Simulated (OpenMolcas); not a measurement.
# A workflow on C12H8S (dibenzothiophene)

Wanted: the energy (HF/ANO-S-MB), then a single-point energy (CASSCF(8,8)/ANO-S-VDZ), then the energy (CASPT2(8,8)/ANO-S-VDZ) of C12H8S (dibenzothiophene). 

The calculation is run with OpenMolcas 26.06.

**1. The structure to begin with**

C12H8S: 21 atoms, total charge 0, spin state singlet. As SMILES, `c1ccc2c(c1)sc1ccccc12`. Geometry: relaxed at PBE0-D4/def2-TZVP.

Some bond lengths: C1–C2 1.396 Å, C2–C3 1.381 Å, C3–C4 1.394 Å, C4–C5 1.404 Å, C1–C6 1.382 Å, C5–C6 1.389 Å, C5–S7 1.737 Å, S7–C8 1.738 Å, C8–C9 1.389 Å, C9–C10 1.382 Å, C10–C11 1.396 Å, C11–C12 1.381 Å, C4–C13 1.443 Å, C8–C13 1.404 Å, C12–C13 1.394 Å, C1–H14 1.084 Å. Some angles: C1–C2–C3 120.6°, C2–C1–C6 120.8°, C2–C3–C4 119.7°, C3–C4–C5 119.0°, C3–C4–C13 129.2°, C5–C4–C13 111.9°, C4–C5–C6 121.5°, C4–C5–S7 112.4°, C6–C5–S7 126.1°, C1–C6–C5 118.5°.

**2. The energy at HF/ANO-S-MB (run 1)**

File step1.input:

```
* C12H8S Hartree-Fock

&GATEWAY
 Coord
 21
 bohr
 C     -6.04032058    -1.44639638    -2.14181559
 C     -4.07028110    -2.66678151    -3.40188497
 C     -1.59001556    -2.23951443    -2.71515850
 C     -1.04747519    -0.57504366    -0.74663079
 C     -3.05190769     0.63664873     0.50058845
 C     -5.55069255     0.21183830    -0.18462624
 S     -2.01274730     2.63257746     2.89146994
 C      1.12363115     1.88575770     2.26975005
 C      3.22066023     2.83572302     3.53208710
 C      5.59151063     2.03334531     2.78659014
 C      5.87364674     0.30840330     0.81107045
 C      3.78474348    -0.63135750    -0.43784954
 C      1.37307500     0.14891042     0.27892358
 H     -7.97804575    -1.80090900    -2.70211939
 H     -4.49452461    -3.96029904    -4.93161827
 H     -0.06784117    -3.19307023    -3.70083964
 H     -7.08080379     1.15859109     0.79292908
 H      3.00315276     4.17572782     5.06503293
 H      7.24917839     2.75465377     3.74921663
 H      7.74919992    -0.29744289     0.25586892
 H      4.01585699    -1.97155127    -1.97041743
 Basis
 ANO-S-MB
 Group
 NoSym

&SEWARD

&SCF
 PrOrbitals
 0
```

Command:

```bash
$ export MOLCAS_MEM=1860
$ pymolcas step1.input > step1.log
```

The program printed:

```text
--- Start Module: gateway ---
[...]
--- Stop Module: gateway /rc=_RC_ALL_IS_WELL_ ---
--- Start Module: seward ---
[...]
      Basis functions           77
--- Stop Module: seward /rc=_RC_ALL_IS_WELL_ ---
[...]
--- Start Module: scf ---
[...]
       Convergence after  12 Iterations
[...]
::    Total SCF energy                               -855.6150885098
[...]
      Total spin, S                                     0.0000000000
[...]
      Total electronic charge=   96.000000
      Total            charge=   -0.000000
[...]
      Dipole Moment (debye):
      Origin of the operator (angstrom)=   -0.1913    0.2502    0.2749
                   X=  1.5860E-01               Y= -2.0750E-01               Z= -2.2760E-01           Total=  3.4642E-01
      Quadrupole Moment (debye*angstrom):
[...]
--- Stop Module: scf /rc=_RC_ALL_IS_WELL_ ---
[...]
```

Wall time 13 s (1 thread of Arm Neoverse V2, shared host); peak memory 0.43 GiB.

**3. The energy at CASSCF(8,8)/ANO-S-VDZ (RICD fitting) (run 2)**

File step2.inp:

```
>>> EXPORT MOLCAS_PRINT=2

&GATEWAY
  Coord
  21
  bohr
  C     -6.04032058    -1.44639638    -2.14181559
  C     -4.07028110    -2.66678151    -3.40188497
  C     -1.59001556    -2.23951443    -2.71515850
  C     -1.04747519    -0.57504366    -0.74663079
  C     -3.05190769     0.63664873     0.50058845
  C     -5.55069255     0.21183830    -0.18462624
  S     -2.01274730     2.63257746     2.89146994
  C      1.12363115     1.88575770     2.26975005
  C      3.22066023     2.83572302     3.53208710
  C      5.59151063     2.03334531     2.78659014
  C      5.87364674     0.30840330     0.81107045
  C      3.78474348    -0.63135750    -0.43784954
  C      1.37307500     0.14891042     0.27892358
  H     -7.97804575    -1.80090900    -2.70211939
  H     -4.49452461    -3.96029904    -4.93161827
  H     -0.06784117    -3.19307023    -3.70083964
  H     -7.08080379     1.15859109     0.79292908
  H      3.00315276     4.17572782     5.06503293
  H      7.24917839     2.75465377     3.74921663
  H      7.74919992    -0.29744289     0.25586892
  H      4.01585699    -1.97155127    -1.97041743
  Basis=ANO-S-MB
  Group=NoSym

&SEWARD

&RASSCF
  FileOrb=$CurrDir/step1.ScfOrb
  Spin=1
  Nactel=8 0 0
  Inactive=44
  Ras2=8
  OrbListing=Nothing
>>> COPY $Project.RunFile RUNFIL1
>>> COPY $Project.RasOrb INPORB

&GATEWAY
  Coord
  21
  bohr
  C     -6.04032058    -1.44639638    -2.14181559
  C     -4.07028110    -2.66678151    -3.40188497
  C     -1.59001556    -2.23951443    -2.71515850
  C     -1.04747519    -0.57504366    -0.74663079
  C     -3.05190769     0.63664873     0.50058845
  C     -5.55069255     0.21183830    -0.18462624
  S     -2.01274730     2.63257746     2.89146994
  C      1.12363115     1.88575770     2.26975005
  C      3.22066023     2.83572302     3.53208710
  C      5.59151063     2.03334531     2.78659014
  C      5.87364674     0.30840330     0.81107045
  C      3.78474348    -0.63135750    -0.43784954
  C      1.37307500     0.14891042     0.27892358
  H     -7.97804575    -1.80090900    -2.70211939
  H     -4.49452461    -3.96029904    -4.93161827
  H     -0.06784117    -3.19307023    -3.70083964
  H     -7.08080379     1.15859109     0.79292908
  H      3.00315276     4.17572782     5.06503293
  H      7.24917839     2.75465377     3.74921663
  H      7.74919992    -0.29744289     0.25586892
  H      4.01585699    -1.97155127    -1.97041743
  Basis=ANO-S-VDZ
  Group=NoSym
  RICD

&SEWARD
>>> COPY $Project.RunFile RUNFIL2

&EXPBAS

&RASSCF
  FileOrb=$Project.ExpOrb
  Spin=1
  Nactel=8 0 0
  Inactive=44
  Ras2=8
  OrbListing=Nothing
  OrbAppear=Compact
```

Command:

```bash
$ export MOLCAS_MEM=1860
$ pymolcas step2.inp > step2.log
```

The program printed:

```text
--- Start Module: gateway ---
[...]
--- Stop Module: gateway /rc=_RC_ALL_IS_WELL_ ---
[...]
      Basis functions           77
[...]
      Number of active orbitals                  8
[...]
      Spin quantum number                      0.0
[...]
      Active orbitals                            8
[...]
      Number of CSFs                          1764
[...]
      Number of root(s) required                 1
[...]
      Convergence after 22 iterations
[...]
      printout of CI-coefficients larger than  0.05 for root  1
      energy=    -855.703162
      conf/sym  11111111     Coeff  Weight
             1  22220000   0.92781 0.86084
            18  22202000  -0.05941 0.00353
            20  22200200  -0.07494 0.00562
            29  22udud00   0.11540 0.01332
            34  22udu00d  -0.05331 0.00284
            39  2u2dud00  -0.05249 0.00276
[...]
      Natural orbitals and occupation numbers for root  1
      sym 1:   1.940088   1.933179   1.913609   1.919756   0.090024   0.077073   0.065081   0.061190
      ************************************************************************************************************************
      *                                                    Final results                                                     *
[...]
::    RASSCF root number  1 Total energy:   -855.70316153
[...]
      Basis functions          137
[...]
--- Start Module: expbas ---
[...]
--- Stop Module: expbas /rc=_RC_ALL_IS_WELL_ ---
--- Start Module: rasscf ---
[...]
      Convergence after 19 iterations
[...]
      Natural orbitals and occupation numbers for root  1
      sym 1:   1.940884   1.935849   1.919635   1.924963   0.084783   0.072967   0.062136   0.058782
      ************************************************************************************************************************
      *                                                    Final results                                                     *
[...]
::    RASSCF root number  1 Total energy:   -856.53636934
[...]
      Total electronic charge=   96.000000
      Total            charge=   -0.000000
[...]
      Dipole Moment (debye):
      Origin of the operator (angstrom)=   -0.1913    0.2502    0.2749
                   X=  6.6909E-01               Y= -8.7522E-01               Z= -9.6094E-01           Total=  1.4619E+00
      Quadrupole Moment (debye*angstrom):
[...]
--- Stop Module: rasscf /rc=_RC_ALL_IS_WELL_ ---
[...]
```

Run time: 35 s. Hardware: 1 thread of Arm Neoverse V2, shared host; peak memory 0.44 GiB.

**4. The energy at CASPT2(8,8)/ANO-S-VDZ (RICD fitting, ipea shift 0.25 Eh, pt2 variant SS) (run 3)**

File step3.inp:

```
&gateway
coord
21
bohr
C     -6.04032058    -1.44639638    -2.14181559
C     -4.07028110    -2.66678151    -3.40188497
C     -1.59001556    -2.23951443    -2.71515850
C     -1.04747519    -0.57504366    -0.74663079
C     -3.05190769     0.63664873     0.50058845
C     -5.55069255     0.21183830    -0.18462624
S     -2.01274730     2.63257746     2.89146994
C      1.12363115     1.88575770     2.26975005
C      3.22066023     2.83572302     3.53208710
C      5.59151063     2.03334531     2.78659014
C      5.87364674     0.30840330     0.81107045
C      3.78474348    -0.63135750    -0.43784954
C      1.37307500     0.14891042     0.27892358
H     -7.97804575    -1.80090900    -2.70211939
H     -4.49452461    -3.96029904    -4.93161827
H     -0.06784117    -3.19307023    -3.70083964
H     -7.08080379     1.15859109     0.79292908
H      3.00315276     4.17572782     5.06503293
H      7.24917839     2.75465377     3.74921663
H      7.74919992    -0.29744289     0.25586892
H      4.01585699    -1.97155127    -1.97041743
basis = ANO-S-VDZ
group = NoSym
ricd
&seward
&rasscf
fileorb = $CurrDir/step2.RasOrb
spin = 1
nactel = 8 0 0
inactive = 44
ras2 = 8
orblisting = Nothing
orbappear = Compact
&caspt2
imaginary = 0.2
```

Command:

```bash
$ export MOLCAS_MEM=1860
$ pymolcas step3.inp > step3.log
```

The program printed:

```text
--- Start Module: gateway ---
[...]
--- Stop Module: gateway /rc=_RC_ALL_IS_WELL_ ---
[...]
      Basis functions          137
[...]
--- Start Module: rasscf ---
[...]
      Number of active orbitals                  8
[...]
      Spin quantum number                      0.0
[...]
      Active orbitals                            8
[...]
      Number of CSFs                          1764
[...]
      Number of root(s) required                 1
[...]
      Convergence after  6 iterations
[...]
      printout of CI-coefficients larger than  0.05 for root  1
      energy=    -856.536369
      conf/sym  11111111     Coeff  Weight
             1  22220000  -0.93137 0.86745
            18  22202000   0.05893 0.00347
            20  22200200   0.07252 0.00526
            29  22udud00  -0.11434 0.01307
            39  2u2dud00   0.05381 0.00290
            42  2u2d0ud0   0.09171 0.00841
[...]
      Natural orbitals and occupation numbers for root  1
      sym 1:   1.940884   1.935847   1.919643   1.924971   0.084773   0.072961   0.062139   0.058782
      ************************************************************************************************************************
      *                                                    Final results                                                     *
[...]
::    RASSCF root number  1 Total energy:   -856.53636934
[...]
      Total electronic charge=   96.000000
      Total            charge=   -0.000000
[...]
      Dipole Moment (debye):
      Origin of the operator (angstrom)=   -0.1913    0.2502    0.2749
                   X=  6.6907E-01               Y= -8.7519E-01               Z= -9.6091E-01           Total=  1.4618E+00
      Quadrupole Moment (debye*angstrom):
[...]
--- Stop Module: rasscf /rc=_RC_ALL_IS_WELL_ ---
[...]
--- Start Module: caspt2 ---
[...]
      E2 (Variational):          -0.9313235423
      Total energy:            -857.4676928846
[...]
      Reference weight:           0.71689
[...]
::    CASPT2 Root  1     Total energy:   -857.46769288
[...]
--- Stop Module: caspt2 /rc=_RC_ALL_IS_WELL_ ---
[...]
```

Run time: 21 s. Hardware: 1 thread of Arm Neoverse V2, shared host; peak memory 0.12 GiB.

**5. Outcome**

| quantity | value |
| --- | --- |
| run 1, HF/ANO-S-MB: total energy | -855.61509 Eh |
| run 1, HF/ANO-S-MB: dipole moment | 0.35 D |
| run 1, HF/ANO-S-MB: HOMO energy | -10.77 eV |
| run 1, HF/ANO-S-MB: LUMO energy | 0.06 eV |
| run 1, HF/ANO-S-MB: HOMO–LUMO gap | 10.83 eV |
| run 2, CASSCF(8,8)/ANO-S-VDZ: total energy | -856.53637 Eh |
| run 2, CASSCF(8,8)/ANO-S-VDZ: dipole moment (CASSCF density) | 1.46 D |
| run 3, CASPT2(8,8)/ANO-S-VDZ: total energy | -857.46769 Eh |
| run 3, CASPT2(8,8)/ANO-S-VDZ: dipole moment (CASSCF density) | 1.46 D |

What this shows: Mulliken charges (run 2, CASSCF(8,8)/ANO-S-VDZ) run from -0.32 on C5 to +0.41 on S7; they depend strongly on the basis. Mulliken charges (run 3, CASPT2(8,8)/ANO-S-VDZ) of the CASSCF density run from -0.32 on C5 to +0.41 on S7; they depend strongly on the basis.
